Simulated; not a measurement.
**TiVSb3: a trial structure relaxed**

Where does TiVSb3 go from the start given, cubic perovskite type (Pm-3m, No. 221)?

Program: an electronic-structure code. Level of theory: DFT PBE, scalar-relativistic, plane waves, PAW. These are calculated values, not measurements.

## (1) The starting structure

Symmetry: Pm-3m, No. 221, cubic system. The conventional cell has a = 4.721 Å, b = 4.721 Å, c = 4.721 Å, α = 90.00°, β = 90.00°, γ = 90.00°. Around Ti (site symmetry m-3m) lie 6 Sb at 2.36 Å. V (site symmetry m-3m) has 12 Sb at 3.34 Å in its first shell of neighbours. Sb (site symmetry 4/mmm) is surrounded by 2 Ti at 2.36 Å.

As a file:

```
CELL_PARAMETERS angstrom
4.72137 0.00000 0.00000
0.00000 4.72137 0.00000
0.00000 0.00000 4.72137
ATOMIC_POSITIONS crystal
Ti 0.50000 0.50000 0.50000
V 0.00000 0.00000 0.00000
Sb 0.00000 0.50000 0.50000
Sb 0.50000 0.00000 0.50000
Sb 0.50000 0.50000 0.00000
```

## (2) A first look at the start

Input file input.yaml:

```yaml
crystal:
  lattice:
    - [4.7213668958, 0.0, 0.0]
    - [0.0, 4.7213668958, 0.0]
    - [0.0, 0.0, 4.7213668958]
  atoms:
    - { symbol: Ti, position: [0.5, 0.5, 0.5] }
    - { symbol: V, position: [0.0, 0.0, 0.0], spin: 2.0 }
    - { symbol: Sb, position: [0.0, 0.5, 0.5] }
    - { symbol: Sb, position: [0.5, 0.0, 0.5] }
    - { symbol: Sb, position: [0.5, 0.5, 0.0] }
basis:
  ecutwfc: 420
kpoints:
  mp_grid: { grid: [4, 4, 4] }
hamiltonian:
  xc: pbe
scf:
  occupations: { method: gaussian, width: 0.1 }
  lower_state_search: "off"
output:
  forces: true
  stress: true
  eigenvalues: true
  populations: true
magnetization:
  spin_polarized: true
```

Command:

```console
$ dft run input.yaml --threads 1 --pin off --max-ram 2560MiB --backend cpu --events-out ev --progress --plain --runs-dir out
```

Standard output (excerpt; [...] marks lines left out):

```text
[...]
SCF converged after 15 iterations
Magnetization: 3.7463 μB (36.8731 up, 33.1269 down)
Absolute magnetization: 3.8813 μB (∫|ρ↑−ρ↓|, with the PAW one-centre terms)
Spin contamination: 0.2121 ħ² per cell (⟨S²⟩ above its minimum at these occupations)
Per-site moments (μB) at R_I (Å): [(0.015348889949052386, 0.97378192225875), (3.28326614004031, 1.3771356012520672), (0.009583338026057956, 0.97378192225875), (0.009583338026057637, 0.97378192225875), (0.009583338026058137, 0.97378192225875)]
Free energy (F): -24859.650869 eV
[...]
E sigma→0 (E₀):  -24859.639747 eV
Entropy (-TS):   -0.022243 eV (-4.449 meV/atom)
Fermi energy:    13.705525 eV
[...]
--- Forces (eV/Å), atoms counted from 1 ---
  atom   1  Ti     0.00000000    -0.00000000     0.00000000
  atom   2  V     -0.00000000     0.00000000     0.00000000
  atom   3  Sb     0.00000000    -0.00000000    -0.00000000
  atom   4  Sb     0.00000000    -0.00000000    -0.00000000
  atom   5  Sb     0.00000000    -0.00000000     0.00000000
[...]
--- Stress (GPa, compression-positive) ---
       31.697883       0.000000       0.000000
        0.000000      31.697883       0.000000
        0.000000       0.000000      31.697883
  P = ⅓ Tr σ = 31.6979 GPa (316.979 kbar)
--- Band table (eV; the first three rows and the last of 20) ---
[...]
--- Löwdin populations: 5 sites ---
  site symbol       q [e]    m [muB]
     0     Ti     12.2564    -0.0087
     1      V     12.4838     3.6543
     2     Sb     14.9659     0.0090
     3     Sb     14.9659     0.0090
     4     Sb     14.9659     0.0090
  spilling = 0.005172 (of n_electrons = 70.000000)
```

Run time: 10 s. Hardware: 1 thread of Intel Xeon Platinum 8259CL at 2.50GHz (Skylake/Cascade Lake), shared host; peak memory 0.5 GiB.

Site by site:

| atom | moment in the atom's sphere (μB) | Löwdin electrons |
| --- | --- | --- |
| Ti1 | 0.02 | 12.26 |
| V2 | 3.28 | 12.48 |
| Sb3 | 0.01 | 14.97 |
| Sb4 | 0.01 | 14.97 |
| Sb5 | 0.01 | 14.97 |

The Löwdin counts miss 0.36 of the 70 electrons, which the atomic orbitals do not span, so they are no charges.

From the probe: pressure 31.7 GPa, largest force 0.00 eV/Å, gap on this mesh none (metal). With stress or forces this large, a rough relaxation on a coarse mesh goes ahead of the careful one.

## (3) Rough relaxation on the coarse mesh

input.yaml, as its differences from that of step 2:

```diff
@@ -7,3 +7,3 @@
     - { symbol: Ti, position: [0.5, 0.5, 0.5] }
-    - { symbol: V, position: [0.0, 0.0, 0.0], spin: 2.0 }
+    - { symbol: V, position: [0.0, 0.0, 0.0], spin: 3.61 }
     - { symbol: Sb, position: [0.0, 0.5, 0.5] }
@@ -27 +27,6 @@
   spin_polarized: true
+relax:
+  adjacent_minimum: "off"
+  f_tol: 0.04
+  max_steps: 70
+  cell: { stress_tol: 0.4 }
```

Command:

```console
$ dft run input.yaml --threads 1 --pin off --max-ram 2560MiB --backend cpu --events-out ev --progress --plain --runs-dir out
```

Standard output:

```text
Warning: RAYON_NUM_THREADS=1 ignored (pool sized by the plan → 1); use --threads N
Engine: dft, x86_64-unknown-linux-gnu
Pseudopotentials: kind: paw
Pseudopotential: Ti, paw, valence charge 12, recommended cutoff 420 eV (normal), Ti.paw
Pseudopotential: V, paw, valence charge 13, recommended cutoff 420 eV (normal), V.paw
Pseudopotential: Sb, paw, valence charge 15, recommended cutoff 420 eV (normal), Sb.paw
Functional definition: PBE
  parameter kappa = 0.804
  parameter beta = 0.06672455060314922
  exchange = pbe_x(kappa = kappa, mu = beta*pi^2/3)
  correlation = pbe_c(beta = beta)
Crystal: 5 atoms, lattice volume = 105.245 Å³
Basis set: ecut = 420 eV, 2103 PW (Γ), exchange–correlation on 64×64×64 points (8 copies of the dense FFT grid, shifted against one another)
Bands: 45, of which v1, the nominal top of the filled ones, is band 35 counted from 1 (34 counted from 0)
Symmetry: 48 space group operations
Space group: Pm-3m (ITA 221), of the structure as read, at distance tolerance 4.7e-5 Å
Magnetic group: BNS 221.92 (UNI 1594), of the structure as read, at distance tolerance 4.7e-5 Å
k-points: 10 of 64
Non-local potential: Ti, projectors of the file, l = 0: 3, l = 1: 2, l = 2: 3, l = 3: 1
Non-local potential: V, projectors of the file, l = 0: 3, l = 1: 2, l = 2: 3, l = 3: 1
Non-local potential: Sb, projectors of the file, l = 0: 2, l = 1: 2, l = 2: 2, l = 3: 2
PAW form: soft (Blöchl's): semilocal exchange-correlation on the pseudo side does not see the compensation charge
PAW one-centre angular grid: Ti, 590 points (default); XC on 64 Gauss nodes
PAW one-centre angular grid: V, 590 points (default); XC on 64 Gauss nodes
PAW one-centre angular grid: Sb, 590 points (default); XC on 64 Gauss nodes
Initial density: superposition of atomic densities (chi_scale 0.1, normalization cell)
Starting moments: Σ|m| = 3.61 μB on 1 of 5 sites
Initial wavefunctions: pseudopotential atomic-orbital guess
Functional: x = pbe(κ = 0.804, μ = 0.2195149727645171), c = pbe(β = 0.06672455060314922)
SCF iter   1: F=—  HF=-24863.536951 eV  |F-HF|=—  |Δ(HF+E_count)|=         —  Δρ=6.70e-2 (↑6.70e-2 ↓5.82e-2)  dr2=3.48e1  dr2_m=3.43e-1  M=4.352 μB ∫|m|=4.352 μB  β_m=1.00  ethr=3.10e-3  ⟨swp⟩=7.2  Hψ=3529  notcnv=0
preconditioner: auto → Kerker (q_TF=auto, 2.549 Å⁻¹)  [metal: Δε(μ)=0.019 eV  Ē_g=6.610 eV  σ=0.100 eV  W_gap=0.11  n_scr=26 (ndim 8)  ℏωp=17.7 eV  f_vac=0.000  D(μ)=8.59/eV (n_scr^D=92)]
spin=Collinear: Kerker preconditioning applied to the charge; magnetization (m = ρ↑ − ρ↓) channel mixes plain (no charge-response kernel on spin).
SCF iter   2: F=—  HF=-24860.572986 eV  |F-HF|=—  |Δ(HF+E_count)|=    2.96e0  Δρ=2.27e-2 (↑2.27e-2 ↓2.08e-2)  dr2=3.06e0  dr2_m=3.32e-2  M=4.081 μB ∫|m|=4.124 μB  β_m=1.00  ethr=3.10e-3  ⟨swp⟩=3.2  Hψ=1997  notcnv=0  defer=59
SCF iter   3: F=—  HF=-24860.186191 eV  |F-HF|=—  |Δ(HF+E_count)|=   3.87e-1  Δρ=2.45e-2 (↑2.45e-2 ↓1.44e-2)  dr2=2.48e0  dr2_m=1.49e-1  M=3.718 μB ∫|m|=3.760 μB  β_m=0.30  ethr=3.10e-3  ⟨swp⟩=2.0  Hψ=1170  notcnv=0  defer=58
SCF iter   4: F=—  HF=-24859.891350 eV  |F-HF|=—  |Δ(HF+E_count)|=   2.95e-1  Δρ=1.17e-2 (↑1.17e-2 ↓1.04e-2)  dr2=7.33e-1  dr2_m=4.03e-3  M=3.820 μB ∫|m|=3.922 μB  β_m=1.00  ethr=3.10e-3  ⟨swp⟩=2.3  Hψ=1033  notcnv=0  defer=54
SCF iter   5: F=—  HF=-24859.671551 eV  |F-HF|=—  |Δ(HF+E_count)|=   2.20e-1  Δρ=7.93e-3 (↑7.93e-3 ↓4.21e-3)  dr2=2.05e-1  dr2_m=4.59e-3  M=3.833 μB ∫|m|=3.970 μB  β_m=1.00  ethr=1.05e-3  ⟨swp⟩=2.4  Hψ=1787  notcnv=0  defer=55
SCF iter   6: F=—  HF=-24859.662060 eV  |F-HF|=—  |Δ(HF+E_count)|=   9.49e-3  Δρ=1.25e-2 (↑1.25e-2 ↓2.68e-3)  dr2=2.12e-1  dr2_m=4.99e-2  M=3.688 μB ∫|m|=3.781 μB  β_m=0.30  ethr=2.93e-4  ⟨swp⟩=2.1  Hψ=1427  notcnv=0  defer=55
SCF iter   7: F=—  HF=-24859.653998 eV  |F-HF|=—  |Δ(HF+E_count)|=   8.06e-3  Δρ=5.89e-3 (↑5.89e-3 ↓1.24e-3)  dr2=4.91e-2  dr2_m=1.04e-2  M=3.720 μB ∫|m|=3.825 μB  β_m=1.00  ethr=2.93e-4  ⟨swp⟩=2.0  Hψ=1030  notcnv=0  defer=55
SCF iter   8: F=—  HF=-24859.651913 eV  |F-HF|=—  |Δ(HF+E_count)|=   2.09e-3  Δρ=1.91e-3 (↑6.34e-4 ↓1.91e-3)  dr2=4.91e-3  dr2_m=1.27e-3  M=3.741 μB ∫|m|=3.859 μB  β_m=1.00  ethr=7.01e-5  ⟨swp⟩=1.7  Hψ=926  notcnv=0  defer=55
SCF iter   9: F=—  HF=-24859.653305 eV  |F-HF|=—  |Δ(HF+E_count)|=   1.39e-3  Δρ=4.58e-3 (↑4.58e-3 ↓3.42e-4)  dr2=3.32e-2  dr2_m=5.35e-3  M=3.786 μB ∫|m|=3.927 μB  β_m=1.00  ethr=7.01e-6  ⟨swp⟩=2.0  Hψ=1597  notcnv=0  defer=55
SCF iter  10: F=—  HF=-24859.650317 eV  |F-HF|=—  |Δ(HF+E_count)|=   2.99e-3  Δρ=1.33e-3 (↑2.57e-4 ↓1.33e-3)  dr2=4.22e-3  dr2_m=3.29e-4  M=3.761 μB ∫|m|=3.900 μB  β_m=0.30  ethr=7.01e-6  ⟨swp⟩=1.9  Hψ=1241  notcnv=0  defer=55
SCF iter  11: F=—  HF=-24859.650309 eV  |F-HF|=—  |Δ(HF+E_count)|=   7.18e-6  Δρ=1.00e-3 (↑1.00e-3 ↓1.00e-3)  dr2=2.74e-5  dr2_m=9.64e-4  M=3.749 μB ∫|m|=3.883 μB  β_m=0.30  ethr=6.03e-6  ⟨swp⟩=1.5  Hψ=878  notcnv=0  defer=55
Mixer restart at iter 11: flushing history
spin-set hold released at iteration 11 (site moments contracting): the magnetisation degrees of freedom join the quasi-Newton model from the next iteration; the mixer history was flushed
SCF iter  12: F=—  HF=-24859.650532 eV  |F-HF|=—  |Δ(HF+E_count)|=   2.23e-4  Δρ=9.95e-4 (↑9.95e-4 ↓7.24e-4)  dr2=9.72e-5  dr2_m=7.11e-4  M=3.746 μB ∫|m|=3.879 μB  β_m=0.65  ethr=3.92e-8  ⟨swp⟩=2.0  Hψ=1462  notcnv=0  defer=55
SCF iter  13: F=—  HF=-24859.650990 eV  |F-HF|=—  |Δ(HF+E_count)|=   4.57e-4  Δρ=1.19e-3 (↑1.19e-3 ↓1.99e-4)  dr2=3.02e-3  dr2_m=2.51e-4  M=3.755 μB ∫|m|=3.892 μB  β_m=0.46  ethr=3.92e-8  ⟨swp⟩=3.0  Hψ=1609  notcnv=0  defer=55  recentre
SCF iter  14: F=—  HF=-24859.650790 eV  |F-HF|=—  |Δ(HF+E_count)|=   2.00e-4  Δρ=9.95e-5 (↑9.95e-5 ↓5.30e-5)  dr2=9.03e-6  dr2_m=4.60e-6  M=3.746 μB ∫|m|=3.877 μB  β_m=0.59  ethr=3.92e-8  ⟨swp⟩=2.5  Hψ=1611  notcnv=0  defer=55
SCF iter  15: F=—  HF=-24859.650868 eV  |F-HF|=—  |Δ(HF+E_count)|=   7.83e-5  Δρ=3.03e-5 (↑3.03e-5 ↓1.47e-5)  dr2=1.21e-6  dr2_m=2.82e-7  M=3.746 μB ∫|m|=3.877 μB  β_m=0.69  ethr=1.29e-8  ⟨swp⟩=2.0  Hψ=1038  notcnv=0  defer=55
SCF iter  16: F=—  HF=-24859.650869 eV  |F-HF|=—  |Δ(HF+E_count)|=   4.98e-7  Δρ=2.93e-5 (↑2.93e-5 ↓9.58e-6)  dr2=1.38e-6  dr2_m=2.22e-7  M=3.746 μB ∫|m|=3.878 μB  β_m=0.71  ethr=1.73e-9  ⟨swp⟩=2.0  Hψ=1271  notcnv=0  defer=55
SCF iter  17: F=—  HF=-24859.650869 eV  |F-HF|=—  |Δ(HF+E_count)|=   3.41e-8  Δρ=2.42e-5 (↑2.42e-5 ↓3.78e-6)  dr2=1.10e-6  dr2_m=1.28e-7  M=3.746 μB ∫|m|=3.878 μB  β_m=0.77  ethr=1.73e-9  ⟨swp⟩=1.5  Hψ=869  notcnv=0  defer=55
SCF iter  18: F=-24859.650869 eV  HF=-24859.650869 eV  |F-HF|=1.09e-8  |Δ(HF+E_count)|=   5.09e-8  Δρ=2.67e-6 (↑2.67e-6 ↓1.12e-6)  dr2=1.63e-8  dr2_m=1.58e-9  M=3.746 μB ∫|m|=3.878 μB  ethr=1.43e-10  ⟨swp⟩=9.8  Hψ=3574  notcnv=0
SCF 1 converged in 18 iterations: F = -24859.650869 eV  dr2 = 1.63e-8
relax step   1: F+E_penalty+E_count = -24859.65086878 eV  Δ(F+E_penalty+E_count) = +0.000e0 eV  max|allowed force component| = 4.333e-29 eV/Å  Δτ_max = 0.0000 Å  P = +31.698 GPa  Ω = 105.245 Å³  (18 SCF iters, dr2 threshold 1.00e-7 eV, accepted)
[... from here on, the SCF cycles and remarks between the steps are left out ...]
relax step   2: F+E_penalty+E_count = -24861.78830563 eV  Δ(F+E_penalty+E_count) = -2.137e0 eV  max|allowed force component| = 1.149e-29 eV/Å  Δτ_max = 0.0000 Å  P = +12.723 GPa  Ω = 121.400 Å³  energy of the carried Pulay correction = -4.670e-3 eV  (12 SCF iters, dr2 threshold 5.00e-7 eV, accepted)
relax step   3: F+E_penalty+E_count = -24862.44419160 eV  Δ(F+E_penalty+E_count) = -6.559e-1 eV  max|allowed force component| = 1.854e-29 eV/Å  Δτ_max = 0.0000 Å  P = +3.220 GPa  Ω = 135.278 Å³  energy of the carried Pulay correction = -8.185e-3 eV  (12 SCF iters, dr2 threshold 5.00e-7 eV, accepted)
relax step   4: F+E_penalty+E_count = -24862.50430890 eV  Δ(F+E_penalty+E_count) = -6.012e-2 eV  max|allowed force component| = 1.972e-29 eV/Å  Δτ_max = 0.0000 Å  P = +0.460 GPa  Ω = 140.723 Å³  energy of the carried Pulay correction = -9.458e-3 eV  (11 SCF iters, dr2 threshold 5.00e-7 eV, accepted)
relax step   5: F+E_penalty+E_count = -24862.50550361 eV  Δ(F+E_penalty+E_count) = -1.195e-3 eV  max|allowed force component| = 2.151e-29 eV/Å  Δτ_max = 0.0000 Å  P = +0.017 GPa  Ω = 141.674 Å³  energy of the carried Pulay correction = -9.674e-3 eV  (7 SCF iters, dr2 threshold 5.00e-7 eV, accepted)
relax step   6: F+E_penalty+E_count = -24862.54974429 eV  Δ(F+E_penalty+E_count) = -4.424e-2 eV  max|allowed force component| = 2.656e-29 eV/Å  Δτ_max = 0.0000 Å  P = +0.705 GPa  Ω = 141.674 Å³  stress off target by 7.05e-1 GPa  SCF on the basis re-selected at this cell (its energy is not comparable with the rows above)  (10 SCF iters)
relax step   7: F+E_penalty+E_count = -24862.55332704 eV  Δ(F+E_penalty+E_count) = -3.583e-3 eV  max|allowed force component| = 1.662e-29 eV/Å  Δτ_max = 0.0000 Å  P = +0.116 GPa  Ω = 143.203 Å³  energy of the carried Pulay correction = -3.082e-4 eV  (9 SCF iters, dr2 threshold 5.00e-7 eV, accepted)
relax step   8: F+E_penalty+E_count = -24862.55356213 eV  Δ(F+E_penalty+E_count) = -2.351e-4 eV  max|allowed force component| = 1.336e-29 eV/Å  Δτ_max = 0.0000 Å  P = +0.113 GPa  Ω = 143.203 Å³  stress off target by 1.13e-1 GPa  SCF on the basis re-selected at this cell (its energy is not comparable with the rows above)  (5 SCF iters)
basis re-selected at this cell: Δ(F+E_penalty+E_count) = -2.351e-4 eV, ΔP = -0.003 GPa vs the last step (what re-selecting the basis moved, of the pressure what is left beyond the Pulay correction that the steps carried, after the strain that the cell walked since its last selection, with what the two solves' SCF thresholds leave and, on support functions, any second-order correction that the steps lacked; it is no measure of the basis error at this ecutwfc). This SCF's stress stands 1.13e-1 GPa from its target on what of the cell is left free (relax.cell.stress_tol is 4.00e-1 GPa) and its largest allowed force component is 1.34e-29 eV/Å (relax.f_tol is 4.00e-2 eV/Å): within both
SCF converged after 5 iterations
Magnetization: 4.0024 μB (37.0012 up, 32.9988 down)
Absolute magnetization: 4.1029 μB (∫|ρ↑−ρ↓|, with the PAW one-centre terms)
Spin contamination: 0.1851 ħ² per cell (⟨S²⟩ above its minimum at these occupations)
Per-site moments (μB) at R_I (Å): [(0.056596188154278464, 1.0790587628486623), (3.5445030241141153, 1.5260195370181113), (0.005656796428118971, 1.0790587628486623), (0.005656796428118666, 1.0790587628486623), (0.005656796428119318, 1.0790587628486623)]
Free energy (F): -24862.553562 eV
Harris-Foulkes:  -24862.553562 eV  (|F-HF|=1.43e-7)
Internal energy: -24862.530011 eV  (E = F + TS)
E sigma→0 (E₀):  -24862.541787 eV
Entropy (-TS):   -0.023551 eV (-4.710 meV/atom)
Fermi energy:    9.056178 eV
--- Per-component energies (eV) ---
  E_band       = -990.324870
  E_kinetic    = 1226.569120
  E_local      = -7659.926733  (includes V_loc(G=0)·N_el)
  E_nonlocal   = 1059.951451
  E_hartree    = 3408.016966
  E_xc         = -638.615494
  E_vxc        = -569.812380  (∫ρ·V_xc dr)
  E_paw        = -15893.739559  (= ΣΔE_a)
  E_vpaw       = -1863.142747  (= ΣTr[D̂ρ^β])
  E_aug_tail   = 0.000420  (compensation charges beyond the density's cutoff)
  E_ewald      = -6364.786183
  E_smearing   = -0.023551  (= −TS)
  E_closure    = -0.000000  (closes the sum)
  Σ components = -24862.553562   (vs F -24862.553562, Δ=0.00e0)
--- Forces (eV/Å), atoms counted from 1 ---
  atom   1  Ti    -0.00000000     0.00000000    -0.00000000
  atom   2  V      0.00000000    -0.00000000     0.00000000
  atom   3  Sb     0.00000000    -0.00000000    -0.00000000
  atom   4  Sb     0.00000000    -0.00000000     0.00000000
  atom   5  Sb     0.00000000    -0.00000000    -0.00000000
  max |Σ_I F_I| component: 4.34e-29 eV/Å
--- Stress (GPa, compression-positive) ---
        0.112553       0.000000      -0.000000
        0.000000       0.112553       0.000000
       -0.000000       0.000000       0.112553
  P = ⅓ Tr σ = 0.1126 GPa (1.126 kbar)
--- Band table (eV; the first three rows and the last of 20) ---
  k-point 0 ↑: bands = ["-55.6910", "-47.9367", "-29.6013", "-29.6013", "-29.6013", "-24.2768", "-24.2768", "-24.2768", "-19.9968", "-19.9968", "-19.9940", "-19.9940", "-19.9940", "-19.9767", "-19.9029", "-19.8980", "-19.8980", "-19.8980", "-19.8924", "-19.8924", "-19.8555", "-19.8555", "-19.8555", "-1.9654", "0.6289", "0.6289", "5.4821", "5.4821", "5.4821", "8.4989", "8.5264", "8.5264", "8.5264", "8.5278", "8.5278", "9.1462", "9.1462", "9.1462", "9.3281", "9.3281", "9.3281", "10.2533", "10.2533", "10.2533", "10.7826"]
[... 3 lines left out ...]
--- Relaxed structure (6 steps of the walk, 6 accepted, 2 SCFs on fresh bases) ---
  F+E_penalty+E_count = -24862.55356213 eV   max|allowed force component| = 1.336e-29 eV/Å   (the final SCF, on the basis selected at the relaxed cell)
  cell:  # Å, volume = 143.2034 Å³
    - [5.231800062296544, 2.246918268451775e-33, 6.419766481290787e-35]
    - [4.3012435424648265e-33, 5.231800062296544, -1.2839532962581572e-34]
    - [-2.6321042573292226e-33, -1.2839532962581572e-34, 5.231800062296544]
  atoms:
    - { symbol: Ti, position: [0.5, 0.5, 0.5] }
    - { symbol: V, position: [-2.688911763892637e-36, 1.0118275378972801e-36, -1.69965780662805e-37] }
    - { symbol: Sb, position: [7.03764560630285e-37, 0.5, 0.5] }
    - { symbol: Sb, position: [0.5, -1.8324435728146614e-37, 0.5] }
    - { symbol: Sb, position: [0.5, 0.5, 4.2491445127825405e-38] }
--- Löwdin populations: 5 sites ---
  site symbol       q [e]    m [muB]
     0     Ti     11.7631     0.0570
     1      V     12.4171     3.8586
     2     Sb     15.1815     0.0066
     3     Sb     15.1815     0.0066
     4     Sb     15.1815     0.0066
  spilling = 0.003934 (of n_electrons = 70.000000)
```

Wall time 81 s (1 thread of Intel Xeon Platinum 8259CL at 2.50GHz (Skylake/Cascade Lake), shared host); peak memory 0.56 GiB.

Step by step:

```csv
step,energy from step 1 (eV/cell),largest force component (eV/Å),pressure (GPa),volume (Å³)
1,0.0000,0.0000,31.70,105.25
2,-2.1374,0.0000,12.72,121.40
3,-2.7933,0.0000,3.22,135.28
4,-2.8534,0.0000,0.46,140.72
5,-2.8546,0.0000,0.02,141.67
6,-2.8989,0.0000,0.70,141.67
7,-2.9025,0.0000,0.12,143.20
8,-2.9027,0.0000,0.11,143.20
```

Step 1 is the start. Steps 6, 8 each repeat the geometry before them on a plane-wave basis chosen anew, so the energy can jump there without any move.

|  | before | after | change |
| --- | --- | --- | --- |
| a (Å) | 4.721 | 5.232 | +10.8 % |
| b (Å) | 4.721 | 5.232 | +10.8 % |
| c (Å) | 4.721 | 5.232 | +10.8 % |
| volume (Å³/atom) | 21.05 | 28.64 | +36.1 % |
| shortest distance (Å) | 2.361 | 2.616 | +10.8 % |
| space group (0.01 Å) | Pm-3m | Pm-3m | same |

Forces and stress were held to the start's 48 operations: a distortion of lower symmetry was not tested.

By site:

| atom | moment in the atom's sphere (μB) | Löwdin electrons |
| --- | --- | --- |
| Ti1 | 0.06 | 11.76 |
| V2 | 3.54 | 12.42 |
| Sb3 | 0.01 | 15.18 |
| Sb4 | 0.01 | 15.18 |
| Sb5 | 0.01 | 15.18 |

The Löwdin counts miss 0.28 of the 70 electrons, which the atomic orbitals do not span, so they are no charges.

[end of part 1 of 2]
